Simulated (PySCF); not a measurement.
# CH5BClN (SMILES NCBCl): MP2/6-31G

Aim: the vertical ionisation energy of CH5BClN at MP2/6-31G, from 2 runs. The job is set up through a Python script.

Program for the calculation: PySCF 2.14.0.

## Step 1: The molecule

CH5BClN has 9 atoms, charge 0, and is taken as a singlet. As SMILES, `NCBCl`. Geometry: relaxed at PBE0-D4/def2-TZVP. This is one conformer, not always the lowest.

Bond lengths: N1–C2 1.444 Å, C2–B3 1.549 Å, B3–Cl4 1.749 Å, N1–H5 1.011 Å, N1–H6 1.010 Å, C2–H7 1.112 Å, C2–H8 1.100 Å, B3–H9 1.193 Å. Some angles: N1–C2–B3 117.7°, C2–B3–Cl4 121.6°, N1–C2–H7 114.9°, N1–C2–H8 110.4°, B3–C2–H7 102.2°, B3–C2–H8 106.9°, C2–N1–H5 111.5°, C2–N1–H6 112.1°, C2–B3–H9 121.4°, Cl4–B3–H9 116.9°.

## Step 2: A single-point energy at MP2/6-31G

job.py reads:

```python
from pyscf import gto, scf, mp

system = gto.Mole()
system.atom = '''
N       -0.982500       0.902000       0.103600
C        0.104400       0.053300       0.532000
B        0.577300      -1.055600      -0.440200
Cl       0.054200      -1.097200      -2.108100
H       -0.910300       1.129300      -0.878900
H       -1.020500       1.764600       0.627600
H        1.053500       0.586400       0.761400
H       -0.145900      -0.439400       1.483000
H        1.358200      -1.889700      -0.097600
'''
system.verbose = 3
system.spin = 0
system.max_memory = 1860
system.basis = '6-31g'
system.build()

mf = scf.RHF(system)
mf.conv_tol = 1e-10
mf.kernel()
if not mf.converged:
    mf = mf.newton().run(mf.mo_coeff, mf.mo_occ)

pt = mp.MP2(mf, frozen=8).run()
e_final = pt.e_tot
print('E(%s) = %.9f' % ('MP2', e_final))
```

Run with:

```
$ OMP_NUM_THREADS=1 python job.py
```

Log:

```text
converged SCF energy = -579.341779286442
E(RMP2) = -579.632228784525  E_corr = -0.290449498083063
E(SCS-RMP2) = -579.634515839987  E_corr = -0.292736553545467
E(MP2) = -579.632228785
```

Run time: 1.2 s. Hardware: 1 thread of Arm Neoverse V1, shared host; peak memory 0.12 GiB.

## Step 3: The doublet cation at the same level

job.py reads:

```python
from pyscf import gto, mp

mol = gto.Mole()
mol.atom = '''
N     -1.856656     1.704533     0.195776
C      0.197287     0.100722     1.005334
B      1.090939    -1.994795    -0.831857
Cl     0.102423    -2.073408    -3.983732
H     -1.720218     2.134068    -1.660880
H     -1.928466     3.334611     1.185992
H      1.990826     1.108135     1.438837
H     -0.275711    -0.830346     2.802464
H      2.566626    -3.571015    -0.184437
'''
mol.charge = 1
mol.spin = 1
mol.verbose = 3
mol.max_memory = 1860
mol.basis = '6-31g'
mol.unit = 'bohr'
mol.build()

mf = mol.UHF()
mf.conv_tol = 1e-10
mf.kernel()
if not mf.converged:
    mf = mf.newton().run(mf.mo_coeff, mf.mo_occ)

pt = mp.MP2(mf, frozen=8).run()
e_final = pt.e_tot
print('E(%s) = %.9f' % ('MP2', e_final))
```

Run with:

```
$ OMP_NUM_THREADS=1 python job.py
```

Log:

```text
converged SCF energy = -579.03892171553  <S^2> = 0.76057846  2S+1 = 2.0105506
E(UMP2) = -579.303004578638  E_corr = -0.264082863107685
E(SCS-UMP2) = -579.305744104449  E_corr = -0.26682238891911
E(MP2) = -579.303004579
```

Run time: 1.4 s. Hardware: 1 thread of Arm Neoverse V1, shared host; peak memory 0.13 GiB.

## Step 4: Summary of results

At MP2/6-31G, 8 core orbitals frozen:

```
                                                                  quantity          value
                                             singlet CH5BClN: total energy  -579.63223 Eh
                     singlet CH5BClN: dipole moment (Hartree–Fock density)         2.78 D
                      singlet CH5BClN: HOMO energy (Hartree–Fock orbitals)      -10.50 eV
                      singlet CH5BClN: LUMO energy (Hartree–Fock orbitals)        2.72 eV
                    singlet CH5BClN: HOMO–LUMO gap (Hartree–Fock orbitals)       13.22 eV
              singlet CH5BClN: correlation energy (8 core orbitals frozen)     -290.4 mEh
                                              doublet cation: total energy  -579.30300 Eh
doublet cation: HOMO energy (Hartree–Fock orbitals) (highest over α and β)      -16.82 eV
 doublet cation: LUMO energy (Hartree–Fock orbitals) (lowest over α and β)       -6.20 eV
               doublet cation: correlation energy (8 core orbitals frozen)     -264.1 mEh
                         doublet cation: ⟨S²⟩ of the reference determinant          0.761
                        vertical ionisation energy (to the doublet cation)       8.959 eV
```

**Reading.** The vertical ionisation energy comes to 8.96 eV (864 kJ/mol). Mulliken charges (doublet cation) of the mean-field density run from -0.51 on C2 to +0.46 on H6.
